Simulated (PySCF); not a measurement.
# C₅H₁₀N₂: runs on many settings

Aim: see how C₅H₁₀N₂ (`NCC1=CCNC1`) answers to the choice of functional, basis, grid and SCF options, and what happens with inputs that are wrong on purpose.

The runs use PySCF 2.14.0, with density-fitted response routines of our own; the level of theory stands in each step. All values are computed, except where a source is named. Atoms are numbered from 0 throughout.

## Step 1: The molecule as given

17 atoms, charge 0, multiplicity 1; geometry from: GFN2-xTB.

Bonds of the start (Å): N0–C1 1.45, C1–C2 1.50, C2–C3 1.33, C3–C4 1.51, C4–N5 1.47, N5–C6 1.46, C6–C2 1.51, N0–H7 1.01, N0–H8 1.01, C1–H9 1.10, C1–H10 1.10, C3–H11 1.08, C4–H12 1.09, C4–H13 1.10, N5–H14 1.01, C6–H15 1.10, C6–H16 1.09.

## Step 2: Nuclear shieldings: PBE0/pcSseg-1

The job: settings as JSON, then the geometry in Å.

```
{"job": {"kind": "nmr", "xc": "PBE0", "basis": "pcSseg-1", "pop": false}, "charge": 0, "multiplicity": 1}
N      2.538256     0.895220     0.050105
C      1.737130    -0.261526    -0.306799
C      0.257650    -0.125768    -0.109347
C     -0.442145     0.882393     0.391479
C     -1.913790     0.565944     0.351595
N     -1.987959    -0.866040     0.047231
C     -0.693810    -1.223529    -0.536221
H      2.410352     1.115986     1.032351
H      2.237447     1.702017    -0.487197
H      1.930292    -0.489958    -1.361506
H      2.100864    -1.113708     0.280081
H     -0.078553     1.822192     0.766616
H     -2.432850     0.810984     1.280371
H     -2.396007     1.124221    -0.462649
H     -2.120541    -1.383254     0.909779
H     -0.785995    -1.225524    -1.630854
H     -0.367339    -2.217623    -0.224943
```

With the program's defaults for keys left out, this is: GIAO PBE0/pcSseg-1 NMR shielding, non-relativistic, gas phase.

Command:

```sh
$ OMP_NUM_THREADS=1 python probes_run.py task.json out
```

The driver reads the jobs from task.json and runs them one after another.

The program printed:

```text
coarse grid: 13760 points
cycle   1  E = -305.5288922232  dE =  9.557e-01  |g| = 4.463e-01  |ddm| = 3.699e+00
cycle   2  E = -305.5237978971  dE =  5.094e-03  |g| = 4.960e-01  |ddm| = 9.658e-01
cycle   3  E = -305.5781892545  dE = -5.439e-02  |g| = 5.858e-02  |ddm| = 4.960e-01
cycle   4  E = -305.5787070674  dE = -5.178e-04  |g| = 2.693e-02  |ddm| = 6.703e-02
cycle   5  E = -305.5788640134  dE = -1.569e-04  |g| = 9.402e-03  |ddm| = 3.524e-02
cycle   6  E = -305.5788830660  dE = -1.905e-05  |g| = 3.380e-03  |ddm| = 1.041e-02
cycle   7  E = -305.5788857535  dE = -2.687e-06  |g| = 3.440e-04  |ddm| = 3.338e-03
final grid: 131744 points
cycle   8  E = -305.6162813322  dE = -3.948e-05  |g| = 8.442e-03  |ddm| = 3.414e-02
cycle   9  E = -305.6162775834  dE =  3.749e-06  |g| = 9.485e-03  |ddm| = 1.672e-02
cycle  10  E = -305.6162992129  dE = -2.163e-05  |g| = 4.908e-04  |ddm| = 8.843e-03
cycle  11  E = -305.6162992535  dE = -4.061e-08  |g| = 2.252e-04  |ddm| = 5.324e-04
cycle  12  E = -305.6162992639  dE = -1.043e-08  |g| = 6.114e-05  |ddm| = 2.250e-04
cycle  13  E = -305.6162992646  dE = -6.658e-10  |g| = 3.146e-05  |ddm| = 8.348e-05
converged SCF energy = -305.6162992646

GIAO shielding tensors (ppm)
atom      isotropic    diamagn.    paramagn.     s11        s22        s33       span
  0 N      232.987     317.336     -84.349    203.972    243.178    251.810     47.837
  1 C      139.981     241.122    -101.141    123.270    135.229    161.442     38.172
  2 C       26.372     264.844    -238.472    -76.729     36.891    118.955    195.684
  3 C       59.430     254.122    -194.693    -38.056     68.322    148.022    186.078
  4 C      127.360     246.569    -119.208     91.425    134.217    156.440     65.015
  5 N      219.616     321.733    -102.117    163.541    233.442    261.866     98.325
  6 C      126.921     245.373    -118.453     90.550    131.517    158.695     68.145
  7 H       30.788      32.595      -1.807     25.262     27.736     39.364     14.102
  8 H       30.958      32.466      -1.508     25.291     27.956     39.628     14.337
  9 H       28.356      28.699      -0.343     22.757     29.092     33.220     10.463
 10 H       28.280      28.785      -0.505     22.846     28.705     33.288     10.442
 11 H       26.060      35.041      -8.981     24.328     25.092     28.760      4.432
 12 H       27.947      29.704      -1.757     23.710     26.541     33.592      9.882
 13 H       27.733      28.967      -1.234     22.737     26.580     33.881     11.143
 14 H       30.757      33.463      -2.707     21.706     29.730     40.835     19.129
 15 H       27.956      29.706      -1.750     22.850     27.632     33.385     10.535
 16 H       28.248      30.819      -2.571     23.979     27.970     32.795      8.817
```

Wall time 32 s (1 thread of Intel Xeon Platinum 8375C at 2.90GHz, shared host); peak memory 0.75 GiB.

Shifts follow as δ = σ(reference) − σ, with reference shieldings (ppm) from runs at the same level and on the same kind of geometry: 1H TMS 31.72, 13C TMS 186.9, 15N NH3 267.7. The references are single molecules in the gas phase, so shifts against H2O, NH3, PH3, H3PO4 or CFCl3 are not on the usual liquid scales and can be off by tens of ppm. Atoms listed in one row are averaged.

| atoms | environment | σ (ppm) | δ (ppm) | δ scaled to CDCl3 |
| --- | --- | --- | --- | --- |
| C2 | fully substituted alkene carbon | 26.4 | 160.6 | 154.8 |
| C3 | alkene CH | 59.4 | 127.5 | 122.5 |
| C6 | allylic sp3 CH2 bonded to N | 126.9 | 60.0 | 56.6 |
| C4 | allylic sp3 CH2 bonded to N | 127.4 | 59.6 | 56.2 |
| C1 | allylic sp3 CH2 bonded to N | 140.0 | 46.9 | 43.9 |
| H11 | hydrogen on an alkene CH | 26.06 | 5.66 | 5.44 |
| H12, H13 | hydrogen on an allylic sp3 CH2 bonded to N | 27.84 | 3.88 | 3.76 |
| H15, H16 | hydrogen on an allylic sp3 CH2 bonded to N | 28.10 | 3.62 | 3.51 |
| H9, H10 | hydrogen on an allylic sp3 CH2 bonded to N | 28.32 | 3.40 | 3.31 |
| H14 | hydrogen on an amine nitrogen | 30.76 | 0.96 | – |
| H7, H8 | hydrogen on an amine nitrogen | 30.87 | 0.84 | – |
| N5 | amine nitrogen | 219.6 | 48.1 | – |
| N0 | amine nitrogen | 233.0 | 34.7 | – |

The scaled column applies a straight-line fit of computed shieldings to shifts measured in CDCl3 (root-mean-square error 0.16 ppm for H, 1.9 ppm for C).

Ring of atoms C2, C3, C4, N5, C6: NICS(0) -2.7, NICS(1) -2.9, NICS(1)zz -4.0 ppm (means of both faces). The ring holds saturated atoms, so no π current runs round it: these values come from its σ bonds, any local π bonds and neighbouring rings, and say nothing of aromaticity.

Orbitals, density, ELF and potential are computed afterwards from the orbital file.

Frontier orbitals at PBE0/pcSseg-1, with the share of their density that lies nearest to each atom:

| orbital | energy (eV) | lies on |
| --- | --- | --- |
| HOMO | -6.35 | N5 51 %; N0 12 %; H14 6 % |
| LUMO | 0.62 | C2, C3 about 31 % each; H11 9 % |

ELF in a plane through or near 8 of the atoms.

Ten even steps from ' ' (0.00) to '@' (1.00):
```
                                                        
                                                        
                                                        
                        --==--                          
                      ++@@@@@@--      ....              
                      ##@@@@@@##..  --####**::          
            ......    ==@@@@@@##==--**%%@@%%==..        
    ..======++****--    ====::::@@%%..**%%**..          
    --##%%%%--::**==    ++**::::%%##----++::            
    ++@@@@@@==::##**--==++**%%++::==%%%%**::..          
    ::%%@@%%######..++@@--##--++::++++--++##++--        
      --==--..----++::%%##**@@%%++%%++==**%%**==..      
              --****==--::++##::::++####%%##**==        
              ..--==::    ::**%%%%**::..::--::..        
                          ==%%@@@@%%..                  
                          ::**%%%%**..                  
                            ::==--..                    
                                                        
                                                        
                                                        
```
The map spans 10.5 Å across and 9.4 Å up, centred on the molecule. Atoms in the plane (x, y in Å): N0 (-2.6, 0.5), C1 (-1.7, -0.6), C2 (-0.2, -0.2), C3 (0.3, 1.0), C4 (1.8, 0.9), N5 (2.1, -0.5), C6 (0.9, -1.2), H11 (-0.2, 2.0).

log10 of the density (e/Å³) in the same plane.

Ten even steps from '0' (-4.0) to '9' (1.4):
```
0000000000000000000000000000
0000000000000000000000000000
0000000000112221111100000000
0000000001223333222222100000
0000011222345554333333210000
0002234443456776555555331000
0023445554457777666765432000
0234567776556798778776432100
0235678886557788778775432100
0235678987667887677776442100
0234567778778987678987543100
0123455679877777778987543100
0012345677766678877776542100
0001234556555567776554431000
0000123444444567765443220000
0000012222223455554321000000
0000000111112334433210000000
0000000000001122221100000000
0000000000000000000000000000
0000000000000000000000000000
```
The map spans 10.5 Å across and 9.4 Å up, centred on the molecule. Atoms in the plane (x, y in Å): N0 (-2.6, 0.5), C1 (-1.7, -0.6), C2 (-0.2, -0.2), C3 (0.3, 1.0), C4 (1.8, 0.9), N5 (2.1, -0.5), C6 (0.9, -1.2), H11 (-0.2, 2.0).

On the surface of density 0.002 e/bohr³ the electrostatic potential runs from -1.82 V near N5 to 1.27 V near H7.

(Continued in part 2 of 2.)
